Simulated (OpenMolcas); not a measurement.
# AlF2I (SMILES [F][Al]([F])[I]) at SOS-MP2/LANL2DZ (RICD fitting, core potential, electric field 0.005 a.u., field axis z)

Aim: the energy change on altering one bond length of AlF2I at SOS-MP2/LANL2DZ (RICD fitting, core potential, electric field 0.005 a.u., field axis z), from 2 runs. 

The results are computed with OpenMolcas 26.06.

## Step 1: The molecule

AlF2I has 4 atoms, charge 0, and is taken as a singlet. As SMILES, `[F][Al]([F])[I]`. The coordinates come from a PBE0-D4/def2-TZVP relaxation.

Bond lengths: F1–Al2 1.633 Å, Al2–F3 1.633 Å, Al2–I4 2.429 Å. Angles: F1–Al2–F3 118.5°, F1–Al2–I4 120.8°, F3–Al2–I4 120.8°.

## Step 2: The energy at SOS-MP2/LANL2DZ (RICD fitting, core potential, electric field 0.005 a.u., field axis z)

The input, job.inp:

```
&GATEWAY
 BasisSet
 F.LANL2DZ....
 F1 1.129300 0.622700 1.165200 angstrom
 F3 0.299600 -1.724600 -0.131700 angstrom
 End of Basis
 BasisSet
 Al.LANL2DZ....
 Al2 0.143500 -0.114200 0.091500 angstrom
 End of Basis
 BasisSet
 I.LANL2DZ....
 I4 -1.516900 1.155900 -1.145300 angstrom
 End of Basis
 RICD

&SEWARD

&FFPT
 Dipole
 Z -0.005

&SCF
 PrOrbitals=1 2

&MBPT2
 SOSMP2
 Frozen=2
```

Started as:

```bash
export MOLCAS_MEM=1860
pymolcas job.inp > job.log
```

Output:

```text
--- Start Module: gateway ---

                                              &GATEWAY

                       available to each process: 1.9 GB of memory, 1 thread

++    Symmetry information:
      ---------------------

                    Character Table for C1

                             E
                    a        1  x, y, xy, Rz, z, xz, Ry, yz, Rx, I
--

++    Basis set information:
      ----------------------

      Basis set label: F.LANL2DZ.........

      Electronic valence basis set:
      ------------------
      Associated Effective Charge   9.000000 au
      Associated Actual Charge      9.000000 au
      Nuclear Model: Point charge

      Shell  nPrim  nBasis  Cartesian Spherical Contaminant
         s       9       3        X
         p       5       2        X

      Basis set label: AL.LANL2DZ....ECP.....

      Electronic valence basis set:
      ------------------
      Associated Effective Charge   3.000000 au
      Associated Actual Charge     13.000000 au
      Nuclear Model: Point charge

      Shell  nPrim  nBasis  Cartesian Spherical Contaminant
         s       3       2        X
         p       3       2        X

      Pseudo Potential specification:
      =======================================

      Number of Core Electrons:  10

[... 121 lines left out ...]
      Nuclear repulsion energy =   56.10572039
[... 28 lines left out ...]
      Nuclear repulsion energy =   55.92107166
[... 43 lines left out ...]
++ Convergence information
                                   SCF        iterations: Energy and convergence statistics
[... 13 lines left out ...]
       Convergence after   9 Iterations
[... 3 lines left out ...]
 *                                             SCF/KS-DFT Program, Final results                                             *
 *                                                       Final Results                                                       *
[... 82 lines left out ...]
      Dipole Moment (debye):
[... 19 lines left out ...]
WARNING!
[... 12 lines left out ...]
      Nuclear repulsion energy =   55.92107166
[... 15 lines left out ...]
      Energies of the active occupied orbitals

      symmetry species 1                    -1.584587     -1.571379     -0.927469     -0.715953     -0.673783
                                            -0.664343     -0.661432     -0.640749     -0.637248     -0.488955
                                            -0.419547     -0.415774

      Energies of the active external orbitals

      symmetry species 1                     0.044471      0.055914      0.164313      0.176179      0.286959
                                             0.346392      0.451972      0.525624      0.540484      0.554072
                                             0.894753      1.053813      1.157091      1.166280      1.171772
                                             1.290666      1.948309      1.968754      5.994702     11.312852

      ********************************************************************************************************
      *                                               Results                                                *
      ********************************************************************************************************

       Opposite-Spin (OS) scaling factor    =        1.3000000000
       SCF energy                           =     -212.1383788444 a.u.
       SOS 2nd-order correlation energy     =       -0.2629732599 a.u.

       Total SOS-MP2 energy                 =     -212.4013521043 a.u.

::    Total MBPT2 energy                             -212.4013521043

       Zeroth-order energy (E0)             =      -67.9919916243 a.u.

       Shanks-type energy S1(E)             =     -212.4018327360 a.u.

--- Stop Module: mbpt2 /rc=_RC_ALL_IS_WELL_ ---

.##################.
.# Happy landing! #.
.##################.

    Timing: Wall=1.53 User=1.09 System=0.19
```

It took 1.8 s on 1 thread of Arm Neoverse V2, shared host; peak memory 0.094 GiB.

## Step 3: The distorted shape

The input, job.inp:

```
&GATEWAY
 BasisSet
 F.LANL2DZ....
 F1 3.619932 -1.282474 3.020424 angstrom
 F3 2.790232 -3.629774 1.723524 angstrom
 End of Basis
 BasisSet
 Al.LANL2DZ....
 Al2 2.634132 -2.019374 1.946724 angstrom
 End of Basis
 BasisSet
 I.LANL2DZ....
 I4 -1.516900 1.155900 -1.145300 angstrom
 End of Basis
 RICD

&SEWARD

&FFPT
 Dipole
 Z -0.005

&SCF
 PrOrbitals = 1 2

&MBPT2
 SOSMP2
 Frozen = 2
```

Started as:

```bash
export MOLCAS_MEM=1860
pymolcas job.inp > job.log
```

Output (excerpt; [...] marks lines left out):

```text
--- Start Module: gateway ---
[...]
       Convergence after  92 Iterations
[...]
      Dipole Moment (debye):
[... 20 lines left out ...]
WARNING!
[... 12 lines left out ...]
      Nuclear repulsion energy =   43.66783136
[...]
::    Total MBPT2 energy                             -212.2829101491
[...]
--- Stop Module: mbpt2 /rc=_RC_ALL_IS_WELL_ ---
[...]
```

Wall time 3.3 s (1 thread of Arm Neoverse V2, shared host); peak memory 0.094 GiB.

## Step 4: Outcome

At SOS-MP2/LANL2DZ (RICD fitting, core potential, electric field 0.005 a.u., field axis z), 2 core orbitals frozen:

| quantity | value |
| --- | --- |
| first shape: total energy | -212.40135 Eh |
| first shape: dipole moment (mean-field density) | 0.76 D |
| first shape: HOMO–LUMO gap (Hartree–Fock orbitals) | 12.52 eV |
| first shape: correlation energy (2 core orbitals frozen) | -263.0 mEh |
| distorted shape: total energy | -212.28291 Eh |
| distorted shape: dipole moment (mean-field density) | 8.12 D |
| distorted shape: HOMO–LUMO gap (Hartree–Fock orbitals) | 2.94 eV |
| distorted shape: correlation energy (2 core orbitals frozen) | -338.3 mEh |
| energy change with the Al2–I4 bond stretched from 2.429 to 6.072 Å | 3.223 eV |

In words: One bond (distorted shape) is far stretched, which a spin-restricted single reference describes badly; perturbation theory on it can break down and give far too much correlation. With the Al2–I4 bond stretched from 2.429 to 6.072 Å the energy rises by 3.22 eV (74 kcal/mol). The first shape isn't relaxed at this level, so the change isn't measured from a minimum. A restricted reference can't describe the breaking bond well at this length.
